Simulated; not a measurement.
# HfTa3: which structure is lowest, part 3 of 4

Which of 2 starting structures gives the lowest energy for HfTa3? Each is relaxed alike.

DFT PBE, scalar-relativistic, plane waves, PAW.

### Step 9. Rough relaxation on the coarse mesh (candidate B)

File input.yaml:

```yaml
crystal:
  lattice:
    - [4.4465774303, 0.0, 0.0]
    - [0.0, 4.4465774303, 0.0]
    - [0.0, 0.0, 4.4465774303]
  atoms:
    - { symbol: Hf, position: [0.0, 0.0, 0.0] }
    - { symbol: Ta, position: [0.5, 0.0, 0.0] }
    - { symbol: Ta, position: [0.0, 0.5, 0.0] }
    - { symbol: Ta, position: [0.0, 0.0, 0.5] }
basis:
  ecutwfc: 420
kpoints:
  mp_grid: { grid: [4, 4, 4] }
hamiltonian:
  xc: pbe
scf:
  occupations: { method: gaussian, width: 0.1 }
  lower_state_search: "off"
output:
  forces: true
  stress: true
  eigenvalues: true
relax:
  adjacent_minimum: "off"
  f_tol: 0.04
  max_steps: 70
  cell: { stress_tol: 0.4 }
```

On the command line:

```sh
> dft run input.yaml --threads 1 --pin off --max-ram 2560MiB --backend cpu --events-out ev --progress --plain --runs-dir out
```

What it wrote:

```text
Warning: RAYON_NUM_THREADS=1 ignored (pool sized by the plan → 1); use --threads N
[... 9 set-up lines as earlier in the session ...]
Crystal: 4 atoms, lattice volume = 87.918 Å³
Basis set: ecut = 420 eV, 1743 PW (Γ), exchange–correlation on 60×60×60 points (8 copies of the dense FFT grid, shifted against one another)
Bands: 39, of which v1, the nominal top of the filled ones, is band 33 counted from 1 (32 counted from 0)
[... 1 set-up line as earlier in the session ...]
Space group: Pm-3m (ITA 221), of the structure as read, at distance tolerance 4.4e-5 Å
k-points: 10 of 64
[... 8 set-up lines as earlier in the session ...]
SCF iter   1: F=—  HF=-45502.276464 eV  |F-HF|=—  |Δ(HF+E_count)|=         —  Δρ=2.61e-2  dr2=3.55e-1  ethr=1.77e-3  ⟨swp⟩=5.8  Hψ=1455  notcnv=0
preconditioner: auto → LDOS  [metal: Δε(μ)=0.022 eV  Ē_g=7.646 eV  σ=0.100 eV  W_gap=0.12  n_scr=26 (ndim 8)  ℏωp=22.7 eV  f_vac=0.041  D(μ)=8.09/eV (n_scr^D=92)  β→1.0]
SCF iter   2: F=—  HF=-45502.204128 eV  |F-HF|=—  |Δ(HF+E_count)|=   7.23e-2  Δρ=6.49e-3  dr2=2.08e-2  ethr=5.47e-4  ⟨swp⟩=2.3  Hψ=688  notcnv=0  defer=10
SCF iter   3: F=—  HF=-45502.215899 eV  |F-HF|=—  |Δ(HF+E_count)|=   1.18e-2  Δρ=4.14e-3  dr2=9.90e-3  ethr=3.21e-5  ⟨swp⟩=3.0  Hψ=770  notcnv=0  defer=10
SCF iter   4: F=—  HF=-45502.200301 eV  |F-HF|=—  |Δ(HF+E_count)|=   1.56e-2  Δρ=1.46e-3  dr2=2.23e-3  ethr=1.52e-5  ⟨swp⟩=3.0  Hψ=746  notcnv=0  defer=10
SCF iter   5: F=—  HF=-45502.199742 eV  |F-HF|=—  |Δ(HF+E_count)|=   5.59e-4  Δρ=5.19e-4  dr2=2.09e-4  ethr=3.42e-6  ⟨swp⟩=2.0  Hψ=572  notcnv=0  defer=10
SCF iter   6: F=—  HF=-45502.199760 eV  |F-HF|=—  |Δ(HF+E_count)|=   1.74e-5  Δρ=8.31e-5  dr2=3.62e-6  ethr=3.22e-7  ⟨swp⟩=2.0  Hψ=675  notcnv=0  defer=10
SCF iter   7: F=—  HF=-45502.199825 eV  |F-HF|=—  |Δ(HF+E_count)|=   6.51e-5  Δρ=3.03e-5  dr2=9.00e-7  ethr=5.56e-9  ⟨swp⟩=2.2  Hψ=604  notcnv=0  defer=10
SCF iter   8: F=-45502.199825 eV  HF=-45502.199825 eV  |F-HF|=9.69e-8  |Δ(HF+E_count)|=   4.45e-7  Δρ=8.85e-6  dr2=6.19e-8  ethr=1.54e-10  ⟨swp⟩=9.1  Hψ=1766  notcnv=0
SCF 1 converged in 8 iterations: F = -45502.199825 eV  dr2 = 6.19e-8
relax step   1: F+E_penalty+E_count = -45502.19982508 eV  Δ(F+E_penalty+E_count) = +0.000e0 eV  max|allowed force component| = 1.045e-29 eV/Å  Δτ_max = 0.0000 Å  P = +52.343 GPa  Ω = 87.918 Å³  (8 SCF iters, dr2 threshold 1.00e-7 eV, accepted)
Crystal: 4 atoms, lattice volume = 101.413 Å³
Basis set: ecut = 420 eV, 1935 PW (Γ), exchange–correlation on 60×60×60 points (8 copies of the dense FFT grid, shifted against one another)
[... 2 set-up lines as earlier in the session ...]
iter 1 solved again at ethr=1.97e-3 eV; its pass at ethr=3.10e-3 eV (dr2=1.28e0 eV) is discarded
SCF iter   1: F=—  HF=-45505.522175 eV  |F-HF|=—  |Δ(HF+E_count)|=         —  Δρ=1.92e-2  dr2=1.28e0  ethr=1.97e-3  ⟨swp⟩=1.1  Hψ=2143  notcnv=0
preconditioner: auto → LDOS  [metal: Δε(μ)=0.047 eV  Ē_g=6.535 eV  σ=0.100 eV  W_gap=0.26  n_scr=26 (ndim 8)  ℏωp=21.2 eV  f_vac=0.073  D(μ)=6.63/eV (n_scr^D=80)  β→1.0]
SCF iter   2: F=—  HF=-45505.227057 eV  |F-HF|=—  |Δ(HF+E_count)|=   2.95e-1  Δρ=1.24e-2  dr2=8.59e-2  ethr=1.97e-3  ⟨swp⟩=2.5  Hψ=559  notcnv=0
SCF iter   3: F=—  HF=-45505.243337 eV  |F-HF|=—  |Δ(HF+E_count)|=   1.63e-2  Δρ=6.01e-3  dr2=3.42e-2  ethr=1.32e-4  ⟨swp⟩=3.0  Hψ=888  notcnv=0  defer=4
SCF iter   4: F=—  HF=-45505.204090 eV  |F-HF|=—  |Δ(HF+E_count)|=   3.92e-2  Δρ=2.15e-3  dr2=8.45e-3  ethr=5.26e-5  ⟨swp⟩=3.0  Hψ=775  notcnv=0  defer=4
SCF iter   5: F=—  HF=-45505.201427 eV  |F-HF|=—  |Δ(HF+E_count)|=   2.66e-3  Δρ=4.76e-4  dr2=3.46e-4  ethr=1.30e-5  ⟨swp⟩=2.0  Hψ=682  notcnv=0  defer=4
SCF iter   6: F=—  HF=-45505.201301 eV  |F-HF|=—  |Δ(HF+E_count)|=   1.26e-4  Δρ=1.84e-4  dr2=5.32e-5  ethr=5.32e-7  ⟨swp⟩=2.0  Hψ=681  notcnv=0  defer=4
SCF iter   7: F=—  HF=-45505.201311 eV  |F-HF|=—  |Δ(HF+E_count)|=   9.48e-6  Δρ=5.92e-5  dr2=2.43e-6  ethr=8.18e-8  ⟨swp⟩=2.0  Hψ=567  notcnv=0  defer=4
SCF iter   8: F=-45505.201309 eV  HF=-45505.201309 eV  |F-HF|=7.84e-8  |Δ(HF+E_count)|=   1.71e-6  Δρ=1.91e-5  dr2=3.00e-7  ethr=6.15e-10  ⟨swp⟩=9.5  Hψ=2090  notcnv=0
SCF 2 converged in 8 iterations: F = -45505.201309 eV  dr2 = 3.00e-7
relax step   2: F+E_penalty+E_count = -45505.20130888 eV  Δ(F+E_penalty+E_count) = -3.001e0 eV  max|allowed force component| = 1.900e-29 eV/Å  Δτ_max = 0.0000 Å  P = +22.311 GPa  Ω = 101.413 Å³  energy of the carried Pulay correction = -1.082e-2 eV  (8 SCF iters, dr2 threshold 4.00e-7 eV, accepted)
Crystal: 4 atoms, lattice volume = 114.414 Å³
Basis set: ecut = 420 eV, 2205 PW (Γ), exchange–correlation on 60×60×60 points (8 copies of the dense FFT grid, shifted against one another)
iter 1 solved again at ethr=1.34e-3 eV; its pass at ethr=3.10e-3 eV (dr2=8.70e-1 eV) is discarded
SCF iter   1: F=—  HF=-45506.525394 eV  |F-HF|=—  |Δ(HF+E_count)|=         —  Δρ=1.45e-2  dr2=8.69e-1  ethr=1.34e-3  ⟨swp⟩=1.0  Hψ=2123  notcnv=0
preconditioner: auto → LDOS  [metal: Δε(μ)=0.053 eV  Ē_g=6.243 eV  σ=0.100 eV  W_gap=0.29  n_scr=26 (ndim 8)  ℏωp=19.9 eV  f_vac=0.083  D(μ)=10.36/eV (n_scr^D=122)  β→1.0]
SCF iter   2: F=—  HF=-45506.319147 eV  |F-HF|=—  |Δ(HF+E_count)|=   2.06e-1  Δρ=9.50e-3  dr2=5.26e-2  ethr=1.34e-3  ⟨swp⟩=2.7  Hψ=564  notcnv=0
SCF iter   3: F=—  HF=-45506.338195 eV  |F-HF|=—  |Δ(HF+E_count)|=   1.90e-2  Δρ=4.88e-3  dr2=2.48e-2  ethr=8.09e-5  ⟨swp⟩=3.0  Hψ=879  notcnv=0  defer=2
SCF iter   4: F=—  HF=-45506.308910 eV  |F-HF|=—  |Δ(HF+E_count)|=   2.93e-2  Δρ=1.32e-3  dr2=3.64e-3  ethr=3.82e-5  ⟨swp⟩=3.0  Hψ=739  notcnv=0  defer=2
SCF iter   5: F=—  HF=-45506.308749 eV  |F-HF|=—  |Δ(HF+E_count)|=   1.61e-4  Δρ=4.46e-4  dr2=3.20e-4  ethr=5.61e-6  ⟨swp⟩=2.0  Hψ=624  notcnv=0  defer=2
SCF iter   6: F=—  HF=-45506.308742 eV  |F-HF|=—  |Δ(HF+E_count)|=   6.93e-6  Δρ=1.96e-4  dr2=6.70e-5  ethr=4.92e-7  ⟨swp⟩=2.0  Hψ=635  notcnv=0  defer=1
SCF iter   7: F=—  HF=-45506.308762 eV  |F-HF|=—  |Δ(HF+E_count)|=   2.04e-5  Δρ=4.33e-5  dr2=1.60e-6  ethr=1.03e-7  ⟨swp⟩=2.0  Hψ=583  notcnv=0  defer=1
SCF iter   8: F=—  HF=-45506.308762 eV  |F-HF|=—  |Δ(HF+E_count)|=   5.81e-7  Δρ=1.99e-5  dr2=5.07e-7  ethr=6.15e-10  ⟨swp⟩=8.5  Hψ=1983  notcnv=0
SCF iter   9: F=-45506.308762 eV  HF=-45506.308762 eV  |F-HF|=3.72e-8  |Δ(HF+E_count)|=   1.60e-7  Δρ=5.77e-6  dr2=3.71e-8  ethr=6.15e-10  ⟨swp⟩=4.8  Hψ=1470  notcnv=0
the search or the solves at the SCF's close seem to have found levels that the self-consistency loop had missed (the run counts 1). By its estimate they hold under 1e-12 electrons; where the run keeps them, the occupations were computed again with them
SCF 3 converged in 9 iterations: F = -45506.308762 eV  dr2 = 3.71e-8
relax step   3: F+E_penalty+E_count = -45506.30876185 eV  Δ(F+E_penalty+E_count) = -1.107e0 eV  max|allowed force component| = 3.287e-30 eV/Å  Δτ_max = 0.0000 Å  P = +6.752 GPa  Ω = 114.414 Å³  energy of the carried Pulay correction = -1.989e-2 eV  (9 SCF iters, dr2 threshold 4.00e-7 eV, accepted)
Crystal: 4 atoms, lattice volume = 123.428 Å³
Basis set: ecut = 420 eV, 2469 PW (Γ), exchange–correlation on 60×60×60 points (8 copies of the dense FFT grid, shifted against one another)
iter 1 solved again at ethr=4.57e-4 eV; its pass at ethr=3.10e-3 eV (dr2=2.97e-1 eV) is discarded
SCF iter   1: F=—  HF=-45506.562682 eV  |F-HF|=—  |Δ(HF+E_count)|=         —  Δρ=8.24e-3  dr2=3.06e-1  ethr=4.57e-4  ⟨swp⟩=1.0  Hψ=1926  notcnv=0
preconditioner: auto → LDOS  [metal: Δε(μ)=0.012 eV  Ē_g=6.222 eV  σ=0.100 eV  W_gap=0.07  n_scr=26 (ndim 8)  ℏωp=19.2 eV  f_vac=0.088  D(μ)=13.09/eV (n_scr^D=178)  β→1.0]
SCF iter   2: F=—  HF=-45506.487571 eV  |F-HF|=—  |Δ(HF+E_count)|=   7.51e-2  Δρ=4.68e-3  dr2=1.31e-2  ethr=4.57e-4  ⟨swp⟩=2.2  Hψ=544  notcnv=0
SCF iter   3: F=—  HF=-45506.495111 eV  |F-HF|=—  |Δ(HF+E_count)|=   7.54e-3  Δρ=2.25e-3  dr2=5.56e-3  ethr=2.01e-5  ⟨swp⟩=2.0  Hψ=723  notcnv=0
SCF iter   4: F=—  HF=-45506.488929 eV  |F-HF|=—  |Δ(HF+E_count)|=   6.18e-3  Δρ=7.41e-4  dr2=1.22e-3  ethr=8.56e-6  ⟨swp⟩=2.0  Hψ=676  notcnv=0
SCF iter   5: F=—  HF=-45506.489003 eV  |F-HF|=—  |Δ(HF+E_count)|=   7.40e-5  Δρ=2.04e-4  dr2=1.02e-4  ethr=1.88e-6  ⟨swp⟩=2.0  Hψ=472  notcnv=0
SCF iter   6: F=—  HF=-45506.489409 eV  |F-HF|=—  |Δ(HF+E_count)|=   4.05e-4  Δρ=1.02e-4  dr2=2.06e-5  ethr=1.57e-7  ⟨swp⟩=2.0  Hψ=674  notcnv=0
SCF iter   7: F=—  HF=-45506.489415 eV  |F-HF|=—  |Δ(HF+E_count)|=   6.31e-6  Δρ=2.38e-5  dr2=8.27e-7  ethr=3.17e-8  ⟨swp⟩=2.0  Hψ=516  notcnv=0
SCF iter   8: F=-45506.489415 eV  HF=-45506.489415 eV  |F-HF|=2.81e-8  |Δ(HF+E_count)|=   4.12e-7  Δρ=5.57e-6  dr2=3.44e-8  ethr=6.15e-10  ⟨swp⟩=7.6  Hψ=1778  notcnv=0
SCF 4 converged in 8 iterations: F = -45506.489415 eV  dr2 = 3.44e-8
relax step   4: F+E_penalty+E_count = -45506.48941537 eV  Δ(F+E_penalty+E_count) = -1.807e-1 eV  max|allowed force component| = 1.964e-30 eV/Å  Δτ_max = 0.0000 Å  P = +0.377 GPa  Ω = 123.428 Å³  energy of the carried Pulay correction = -2.553e-2 eV  (8 SCF iters, dr2 threshold 4.00e-7 eV, accepted)
Basis set: ecut = 420 eV, 2469 PW (Γ), exchange–correlation on 72×72×72 points (8 copies of the dense FFT grid, shifted against one another)
[... 1 set-up line as earlier in the session ...]
iter 1 solved again at ethr=1.25e-7 eV; its pass at ethr=3.10e-3 eV (dr2=8.15e-5 eV) is discarded
SCF iter   1: F=—  HF=-45506.521228 eV  |F-HF|=—  |Δ(HF+E_count)|=         —  Δρ=7.86e-4  dr2=7.38e-5  ethr=1.25e-7  ⟨swp⟩=3.4  Hψ=2485  notcnv=0
preconditioner: auto → LDOS  [metal: Δε(μ)=0.028 eV  Ē_g=6.435 eV  σ=0.100 eV  W_gap=0.16  n_scr=26 (ndim 8)  ℏωp=19.2 eV  f_vac=0.084  D(μ)=13.32/eV (n_scr^D=178)  β→1.0]
SCF iter   2: F=—  HF=-45506.526448 eV  |F-HF|=—  |Δ(HF+E_count)|=   5.22e-3  Δρ=1.06e-3  dr2=1.40e-3  ethr=1.13e-7  ⟨swp⟩=3.0  Hψ=1006  notcnv=0  recentre
SCF iter   3: F=—  HF=-45506.524311 eV  |F-HF|=—  |Δ(HF+E_count)|=   2.14e-3  Δρ=2.14e-4  dr2=7.70e-6  ethr=1.13e-7  ⟨swp⟩=3.0  Hψ=970  notcnv=0
SCF iter   4: F=—  HF=-45506.524576 eV  |F-HF|=—  |Δ(HF+E_count)|=   2.65e-4  Δρ=3.41e-5  dr2=5.08e-7  ethr=1.19e-8  ⟨swp⟩=3.0  Hψ=757  notcnv=0
SCF iter   5: F=—  HF=-45506.524618 eV  |F-HF|=—  |Δ(HF+E_count)|=   4.26e-5  Δρ=6.39e-6  dr2=6.70e-8  ethr=7.82e-10  ⟨swp⟩=2.0  Hψ=686  notcnv=0
SCF iter   6: F=—  HF=-45506.524618 eV  |F-HF|=—  |Δ(HF+E_count)|=   5.90e-8  Δρ=2.02e-6  dr2=6.32e-9  ethr=1.03e-10  ⟨swp⟩=2.0  Hψ=492  notcnv=0
SCF iter   7: F=-45506.524618 eV  HF=-45506.524618 eV  |F-HF|=5.09e-11  |Δ(HF+E_count)|=   8.05e-9  Δρ=4.75e-7  dr2=4.30e-10  ethr=3.94e-12  ⟨swp⟩=5.4  Hψ=1417  notcnv=0
SCF 5 converged in 7 iterations: F = -45506.524618 eV  dr2 = 4.30e-10
relax step   5: F+E_penalty+E_count = -45506.52461848 eV  Δ(F+E_penalty+E_count) = -3.520e-2 eV  max|allowed force component| = 3.796e-30 eV/Å  Δτ_max = 0.0000 Å  P = +0.548 GPa  Ω = 123.428 Å³  stress off target by 5.48e-1 GPa  SCF on the basis re-selected at this cell (its energy is not comparable with the rows above)  (7 SCF iters)
basis re-selected at this cell: Δ(F+E_penalty+E_count) = -3.520e-2 eV, ΔP = +0.171 GPa vs the last step (what re-selecting the basis moved, of the pressure what is left beyond the Pulay correction that the steps carried, after the strain that the cell walked since its last selection, with what the two solves' SCF thresholds leave and, on support functions, any second-order correction that the steps lacked; it is no measure of the basis error at this ecutwfc). The dense FFT grid was sized anew with the basis: this SCF ran on 36×36×36 points, the steps before it on 30×30×30, so part of this shift can come from that change (see relax.cell in the input reference). This SCF's stress stands 5.48e-1 GPa from its target on what of the cell is left free (relax.cell.stress_tol is 4.00e-1 GPa) and its largest allowed force component is 3.80e-30 eV/Å (relax.f_tol is 4.00e-2 eV/Å): not within both, so this SCF does not close the relaxation
Crystal: 4 atoms, lattice volume = 124.450 Å³
iter 1 solved again at ethr=4.73e-6 eV; its pass at ethr=3.10e-3 eV (dr2=3.08e-3 eV) is discarded
SCF iter   1: F=—  HF=-45506.526764 eV  |F-HF|=—  |Δ(HF+E_count)|=         —  Δρ=8.48e-4  dr2=3.22e-3  ethr=4.73e-6  ⟨swp⟩=2.1  Hψ=1690  notcnv=0
preconditioner: auto → LDOS  [metal: Δε(μ)=0.029 eV  Ē_g=6.368 eV  σ=0.100 eV  W_gap=0.16  n_scr=26 (ndim 8)  ℏωp=19.1 eV  f_vac=0.084  D(μ)=13.51/eV (n_scr^D=178)  β→1.0]
SCF iter   2: F=—  HF=-45506.525956 eV  |F-HF|=—  |Δ(HF+E_count)|=   8.08e-4  Δρ=4.43e-4  dr2=1.02e-4  ethr=4.73e-6  ⟨swp⟩=2.0  Hψ=490  notcnv=0
SCF iter   3: F=—  HF=-45506.526089 eV  |F-HF|=—  |Δ(HF+E_count)|=   1.33e-4  Δρ=2.05e-4  dr2=4.34e-5  ethr=1.57e-7  ⟨swp⟩=2.6  Hψ=734  notcnv=0
SCF iter   4: F=—  HF=-45506.526030 eV  |F-HF|=—  |Δ(HF+E_count)|=   5.86e-5  Δρ=1.06e-4  dr2=2.73e-5  ethr=6.68e-8  ⟨swp⟩=3.0  Hψ=725  notcnv=0
SCF iter   5: F=—  HF=-45506.526023 eV  |F-HF|=—  |Δ(HF+E_count)|=   7.26e-6  Δρ=1.69e-5  dr2=8.71e-7  ethr=4.19e-8  ⟨swp⟩=2.0  Hψ=565  notcnv=0
SCF iter   6: F=-45506.526023 eV  HF=-45506.526023 eV  |F-HF|=3.13e-9  |Δ(HF+E_count)|=   1.99e-8  Δρ=5.28e-6  dr2=5.29e-8  ethr=6.15e-10  ⟨swp⟩=6.2  Hψ=1544  notcnv=0
SCF 6 converged in 6 iterations: F = -45506.526023 eV  dr2 = 5.29e-8
relax step   6: F+E_penalty+E_count = -45506.52602288 eV  Δ(F+E_penalty+E_count) = -1.404e-3 eV  max|allowed force component| = 1.294e-30 eV/Å  Δτ_max = 0.0000 Å  P = -0.021 GPa  Ω = 124.450 Å³  energy of the carried Pulay correction = -2.725e-4 eV  (6 SCF iters, dr2 threshold 4.00e-7 eV, accepted)
iter 1 solved again at ethr=3.30e-8 eV; its pass at ethr=3.10e-3 eV (dr2=2.14e-5 eV) is discarded
SCF iter   1: F=—  HF=-45506.526004 eV  |F-HF|=—  |Δ(HF+E_count)|=         —  Δρ=7.14e-5  dr2=1.75e-7  ethr=3.30e-8  ⟨swp⟩=4.1  Hψ=2642  notcnv=0
preconditioner: auto → LDOS  [metal: Δε(μ)=0.026 eV  Ē_g=6.388 eV  σ=0.100 eV  W_gap=0.15  n_scr=26 (ndim 8)  ℏωp=19.1 eV  f_vac=0.084  D(μ)=13.48/eV (n_scr^D=178)  β→1.0]
SCF iter   2: F=—  HF=-45506.526286 eV  |F-HF|=—  |Δ(HF+E_count)|=   2.83e-4  Δρ=7.51e-6  dr2=8.26e-8  ethr=2.70e-10  ⟨swp⟩=3.1  Hψ=797  notcnv=0
SCF iter   3: F=—  HF=-45506.526285 eV  |F-HF|=—  |Δ(HF+E_count)|=   1.01e-6  Δρ=6.30e-6  dr2=3.51e-8  ethr=1.27e-10  ⟨swp⟩=2.7  Hψ=705  notcnv=0
SCF iter   4: F=—  HF=-45506.526286 eV  |F-HF|=—  |Δ(HF+E_count)|=   9.17e-7  Δρ=2.13e-6  dr2=8.79e-9  ethr=5.40e-11  ⟨swp⟩=2.0  Hψ=672  notcnv=0
SCF iter   5: F=-45506.526286 eV  HF=-45506.526286 eV  |F-HF|=6.04e-9  |Δ(HF+E_count)|=   6.11e-8  Δρ=6.43e-7  dr2=8.49e-10  ethr=3.94e-12  ⟨swp⟩=3.3  Hψ=1608  notcnv=0
SCF 7 converged in 5 iterations: F = -45506.526286 eV  dr2 = 8.49e-10
relax step   7: F+E_penalty+E_count = -45506.52628609 eV  Δ(F+E_penalty+E_count) = -2.632e-4 eV  max|allowed force component| = 1.824e-30 eV/Å  Δτ_max = 0.0000 Å  P = -0.020 GPa  Ω = 124.450 Å³  stress off target by 2.02e-2 GPa  SCF on the basis re-selected at this cell (its energy is not comparable with the rows above)  (5 SCF iters)
basis re-selected at this cell: Δ(F+E_penalty+E_count) = -2.632e-4 eV, ΔP = +0.000 GPa vs the last step (what re-selecting the basis moved, of the pressure what is left beyond the Pulay correction that the steps carried, after the strain that the cell walked since its last selection, with what the two solves' SCF thresholds leave and, on support functions, any second-order correction that the steps lacked; it is no measure of the basis error at this ecutwfc). This SCF's stress stands 2.02e-2 GPa from its target on what of the cell is left free (relax.cell.stress_tol is 4.00e-1 GPa) and its largest allowed force component is 1.82e-30 eV/Å (relax.f_tol is 4.00e-2 eV/Å): within both
SCF converged after 5 iterations
Free energy (F): -45506.526286 eV
Harris-Foulkes:  -45506.526286 eV  (|F-HF|=6.04e-9)
Internal energy: -45506.458911 eV  (E = F + TS)
E sigma→0 (E₀):  -45506.492599 eV
Entropy (-TS):   -0.067375 eV (-16.844 meV/atom)
Fermi energy:    10.056463 eV
--- Per-component energies (eV) ---
  E_band       = -851.263525
  E_kinetic    = 1525.327719
  E_local      = -12198.489806  (includes V_loc(G=0)·N_el)
  E_nonlocal   = -1197.654259
  E_hartree    = 5409.036638
  E_xc         = -950.585002
  E_vxc        = -871.736853  (∫ρ·V_xc dr)
  E_paw        = -32121.345437  (= ΣΔE_a)
  E_vpaw       = 1073.213226  (= ΣTr[D̂ρ^β])
  E_aug_tail   = 0.000408  (compensation charges beyond the density's cutoff)
  E_ewald      = -5972.749172
  E_smearing   = -0.067375  (= −TS)
  E_closure    = -0.000000  (closes the sum)
  Σ components = -45506.526286   (vs F -45506.526286, Δ=0.00e0)
--- Forces (eV/Å), atoms counted from 1 ---
  atom   1  Hf    -0.00000000    -0.00000000    -0.00000000
  atom   2  Ta    -0.00000000    -0.00000000    -0.00000000
  atom   3  Ta    -0.00000000     0.00000000     0.00000000
  atom   4  Ta    -0.00000000    -0.00000000    -0.00000000
  max |Σ_I F_I| component: 3.22e-30 eV/Å
--- Stress (GPa, compression-positive) ---
       -0.020203      -0.000000      -0.000000
       -0.000000      -0.020203       0.000000
        0.000000       0.000000      -0.020203
  P = ⅓ Tr σ = -0.0202 GPa (-0.202 kbar)
--- Band table (eV; the first three rows and the last of 10) ---
  k-point 0: bands = ["-58.2945", "-58.2813", "-58.2813", "-49.9842", "-24.9731", "-24.9731", "-24.9731", "-24.8154", "-24.8154", "-24.8154", "-24.7627", "-24.7627", "-24.7627", "-18.6316", "-18.6316", "-18.6316", "-0.0041", "-0.0041", "-0.0041", "-0.0008", "-0.0008", "-0.0008", "0.0131", "4.3658", "6.9202", "6.9202", "6.9202", "7.4868", "7.4868", "8.4078", "9.1431", "9.1431", "11.4325", "11.4325", "11.4325", "12.2766", "12.2766", "12.2766", "12.9470"]
  k-point 1: bands = ["-58.2926", "-58.2825", "-58.2813", "-49.9865", "-24.9592", "-24.9592", "-24.8895", "-24.8184", "-24.8184", "-24.8158", "-24.7728", "-24.7728", "-24.7331", "-18.8495", "-18.6360", "-18.6360", "-0.0220", "-0.0089", "-0.0089", "-0.0024", "-0.0024", "-0.0013", "0.0127", "4.8158", "6.9772", "7.3299", "7.3299", "7.6143", "7.7633", "8.7595", "9.3359", "9.4286", "10.9023", "10.9023", "11.1023", "11.2489", "11.5398", "11.5398", "12.2920"]
  k-point 2: bands = ["-58.2901", "-58.2844", "-58.2813", "-49.9889", "-24.9427", "-24.9427", "-24.8406", "-24.8243", "-24.8243", "-24.8162", "-24.7826", "-24.7826", "-24.6617", "-19.0722", "-18.6404", "-18.6404", "-0.0372", "-0.0150", "-0.0150", "-0.0026", "-0.0026", "-0.0017", "0.0123", "5.3540", "7.0374", "7.5989", "7.7332", "7.9441", "7.9441", "8.8555", "10.0086", "10.0194", "10.0194", "10.0293", "11.0691", "11.2558", "11.3298", "11.3298", "11.5299"]
  k-point 9: bands = ["-58.2844", "-58.2844", "-58.2844", "-49.9983", "-24.8745", "-24.8745", "-24.8745", "-24.7750", "-24.7750", "-24.7750", "-24.7124", "-24.6359", "-24.6359", "-19.0936", "-19.0936", "-19.0936", "-0.0463", "-0.0463", "-0.0463", "-0.0170", "-0.0170", "-0.0170", "0.0105", "7.8314", "7.8314", "7.8314", "8.9067", "9.7350", "9.7350", "9.7350", "9.9303", "10.0706", "10.0706", "10.0706", "11.6213", "11.6213", "11.6213", "11.9736", "11.9736"]
--- Relaxed structure (5 steps of the walk, 5 accepted, 2 SCFs on fresh bases) ---
  F+E_penalty+E_count = -45506.52628609 eV   max|allowed force component| = 1.824e-30 eV/Å   (the final SCF, on the basis selected at the relaxed cell)
  cell:  # Å, volume = 124.4498 Å³
    - [4.99265385557187, 3.852110660902647e-33, -1.7975346147614202e-33]
    - [1.7977853868895954e-33, 4.99265385557187, 0.0]
    - [-2.8246972517679458e-33, 0.0, 4.99265385557187]
  atoms:
    - { symbol: Hf, position: [-1.0926853425977805e-37, -5.815905856379212e-38, -8.811978570724153e-38] }
    - { symbol: Ta, position: [0.5, -1.568532186014389e-37, 6.697103713500773e-38] }
    - { symbol: Ta, position: [2.7140894004041577e-37, 0.5, -1.7623957140791765e-38] }
    - { symbol: Ta, position: [-6.69710371284648e-38, -2.1324988138962873e-37, 0.5] }
```

Run time: 23 s. Hardware: 1 thread of Arm Neoverse V1, shared host; peak memory 0.4 GiB.

Step by step:

| step | energy from step 1 (eV/cell) | largest force component (eV/Å) | pressure (GPa) | volume (Å³) |
| --- | --- | --- | --- | --- |
| 1 | 0.0000 | 0.0000 | 52.34 | 87.92 |
| 2 | -3.0015 | 0.0000 | 22.31 | 101.41 |
| 3 | -4.1089 | 0.0000 | 6.75 | 114.41 |
| 4 | -4.2896 | 0.0000 | 0.38 | 123.43 |
| 5 | -4.3248 | 0.0000 | 0.55 | 123.43 |
| 6 | -4.3262 | 0.0000 | -0.02 | 124.45 |
| 7 | -4.3265 | 0.0000 | -0.02 | 124.45 |

Step 1 is the start. Steps 5, 7 each repeat the geometry before them on a plane-wave basis chosen anew, so the energy can jump there without any move.

|  | before | after | change |
| --- | --- | --- | --- |
| a (Å) | 4.447 | 4.993 | +12.3 % |
| b (Å) | 4.447 | 4.993 | +12.3 % |
| c (Å) | 4.447 | 4.993 | +12.3 % |
| volume (Å³/atom) | 21.98 | 31.11 | +41.6 % |
| shortest distance (Å) | 2.223 | 2.496 | +12.3 % |
| space group (0.01 Å) | Pm-3m | Pm-3m | same |

The run keeps the 48 symmetry operations of the start, so it could not have lowered the symmetry.

(Continued in part 4 of 4.)
